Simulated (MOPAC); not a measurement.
**CH4FInS (SMILES [CH3][In]([F])[SH]): MNDO (COSMO dmf, electric field (0, 0, 0.1) V/angstrom)**

Aim: a geometry optimisation of CH4FInS. 

Program for the calculation: MOPAC 23.2.5.

5 further runs of the same task are left out: 3 that didn't finish, 2 set aside as unsound or not needed.

## 1. The system as given

CH4FInS has 8 atoms, charge 0, and is taken as a singlet. As SMILES, `[CH3][In]([F])[SH]`. Geometry: a GFN2-xTB relaxation, a rough one for these elements and not checked as a minimum. This is one conformer, not always the lowest. The run starts from this shape.

Bond lengths: C1–In2 2.240 Å, In2–F3 1.991 Å, In2–S4 2.430 Å, C1–H5 1.086 Å, C1–H6 1.085 Å, C1–H7 1.084 Å, S4–H8 1.328 Å. Angles: C1–In2–F3 112.4°, C1–In2–S4 144.2°, F3–In2–S4 103.4°, In2–C1–H5 107.9°, In2–C1–H6 108.8°, In2–C1–H7 106.1°, In2–S4–H8 88.3°, H5–C1–H6 111.0°, H5–C1–H7 111.3°, H6–C1–H7 111.6°.

## 2. A structure relaxation at MNDO (COSMO dmf, electric field (0, 0, 0.1) V/angstrom)

Contents of mol.xyz:

```xyz
8
CH4FInS charge 0
C     -0.909190     1.265540     0.621410
In     0.289710    -0.438600    -0.201740
F      2.239290    -0.037640    -0.259670
S      0.149860    -2.688290    -1.108360
H     -1.470640     1.705470    -0.197000
H     -1.575170     0.885350     1.389610
H     -0.191610     1.968660     1.028470
H      1.467750    -2.660470    -1.272720
```

Contents of mol.mop:

```
EPS=37.2 MOZYME GNORM=1 FIELD=(0,0,0.1) CYCLES=200 LBFGS MNDO AUX(PRECISION=9) THREADS=1
CH4FInS charge 0

C  -0.90919 1  1.26554 1  0.62141 1
In  0.28971 1 -0.43860 1 -0.20174 1
F   2.23929 1 -0.03764 1 -0.25967 1
S   0.14986 1 -2.68829 1 -1.10836 1
H  -1.47064 1  1.70547 1 -0.19700 1
H  -1.57517 1  0.88535 1  1.38961 1
H  -0.19161 1  1.96866 1  1.02847 1
H   1.46775 1 -2.66047 1 -1.27272 1
```

Command:

```sh
$ obabel mol.xyz -omop -xk "EPS=37.2 MOZYME GNORM=1 FIELD=(0,0,0.1) CYCLES=200 LBFGS MNDO AUX(PRECISION=9) THREADS=1" -O mol.mop
$ mopac mol.mop
```

mol.out:

```text
MOPAC v23.2.5
MNDO CALCULATION RESULTS
[...]
 *  GNORM      - EXIT WHEN GRADIENT NORM DROPS BELOW 1.000
[...]
           Empirical Formula: C H4 In F S  =     8 atoms
      MOLECULAR POINT GROUP   :   C1
[...]
 CYCLE:     1 TIME:   0.004 TIME LEFT:  2.00D  GRAD.:    74.883 HEAT: -27.37640
[...]
 CYCLE:    30 TIME:   0.004 TIME LEFT:  2.00D  GRAD.:     0.743 HEAT: -32.48839
[...]
     HERBERTS TEST WAS SATISFIED IN BFGS
     SCF FIELD WAS ACHIEVED
[...]
          FINAL HEAT OF FORMATION =        -32.48839 KCAL/MOL =    -135.93142 KJ/MOL
          VAN DER WAALS AREA      =        132.78 SQUARE ANGSTROMS
          DIELECTRIC ENERGY       =         -0.53716 EV
          COSMO AREA              =        132.78 SQUARE ANGSTROMS
          COSMO VOLUME            =        118.39 CUBIC ANGSTROMS
          GRADIENT NORM           =          0.74319          =       0.26276 PER ATOM
          NO. OF FILLED LEVELS    =         12
          MOLECULAR WEIGHT        =        181.9210         POINT GROUP:  C1
[...]
                             CARTESIAN COORDINATES
   1    C       -0.893330962     1.220791948     0.578605942
   2   In        0.408854223    -0.345436720    -0.198357984
   3    F        2.419116241     0.084134017    -0.111817928
   4    S        0.097627729    -2.543913744    -1.000065642
   5    H       -1.480311771     1.646398620    -0.250295554
   6    H       -1.572014299     0.789952150     1.332149870
   7    H       -0.273463800     2.005084036     1.040759147
   8    H        1.293522638    -2.856990306    -1.390977851
           Empirical Formula: C H4 In F S  =     8 atoms
              NET ATOMIC CHARGES AND DIPOLE CONTRIBUTIONS
  ATOM NO.   TYPE          CHARGE      No. of ELECS.   s-Pop       p-Pop
    1          C           0.012843        3.9872     1.23047     2.75668
    2         In           0.609662        2.3903     1.22538     1.16496
    3          F          -0.533098        7.5331     1.89586     5.63724
    4          S          -0.148998        6.1490     1.82490     4.32410
    5          H           0.017698        0.9823     0.98230
    6          H           0.003227        0.9968     0.99677
    7          H           0.007181        0.9928     0.99282
    8          H           0.031487        0.9685     0.96851
 DIPOLE           X         Y         Z       TOTAL
 POINT-CHG.    -5.086     0.458     0.282     5.114
 HYBRID         2.601     0.744    -0.344     2.727
 SUM           -2.485     1.202    -0.062     2.762
[...]
 * JOB ENDED NORMALLY *
[...]
```

Wall time 0.12 s (1 thread of Intel Xeon 6975P-C (Granite Rapids), shared host).

Steps, from the record of the run:

| step | energy from the first frame kept (eV) | largest force (eV/Å) |
| --- | --- | --- |
| 0 | 0.0000 | 1.6855 |
| 2 | -0.1247 | 0.6983 |
| 4 | -0.1246 | 0.7005 |
| 6 | -0.1551 | 0.3155 |
| 8 | -0.1726 | 0.3706 |
| 10 | -0.1923 | 0.1782 |
| 12 | -0.1972 | 0.9681 |
| 14 | -0.2066 | 0.1221 |
| 16 | -0.2136 | 0.1185 |
| 18 | -0.2175 | 0.0819 |
| 20 | -0.2201 | 0.0627 |
| 22 | -0.2206 | 0.0383 |
| 24 | -0.2212 | 0.0259 |
| 26 | -0.2211 | 0.2295 |
| 28 | -0.2216 | 0.0880 |
| 29 | -0.2217 | 0.0188 |

After the run. Bond lengths: C1–In2 2.180 Å, In2–F3 2.057 Å, In2–S4 2.361 Å, C1–H5 1.101 Å, C1–H6 1.102 Å, C1–H7 1.101 Å, S4–H8 1.297 Å. Angles: C1–In2–F3 114.7°, C1–In2–S4 135.3°, F3–In2–S4 109.7°, In2–C1–H5 109.1°, In2–C1–H6 109.3°, In2–C1–H7 109.0°, In2–S4–H8 101.9°, H5–C1–H6 109.7°, H5–C1–H7 109.9°, H6–C1–H7 109.8°.

## 3. Summary of results

Level: MNDO (COSMO dmf, electric field (0, 0, 0.1) V/angstrom).

| quantity | value |
| --- | --- |
| heat of formation | -32.5 kcal/mol |

What this shows: At the final geometry: Bond lengths: C1–In2 2.180 Å, In2–F3 2.057 Å, In2–S4 2.361 Å, C1–H5 1.101 Å, C1–H6 1.102 Å, C1–H7 1.101 Å, S4–H8 1.297 Å. Angles: C1–In2–F3 114.7°, C1–In2–S4 135.3°, F3–In2–S4 109.7°, In2–C1–H5 109.1°, In2–C1–H6 109.3°, In2–C1–H7 109.0°, In2–S4–H8 101.9°, H5–C1–H6 109.7°, H5–C1–H7 109.9°, H6–C1–H7 109.8°. The optimisation took 29 steps and changed the energy by -0.222 eV.
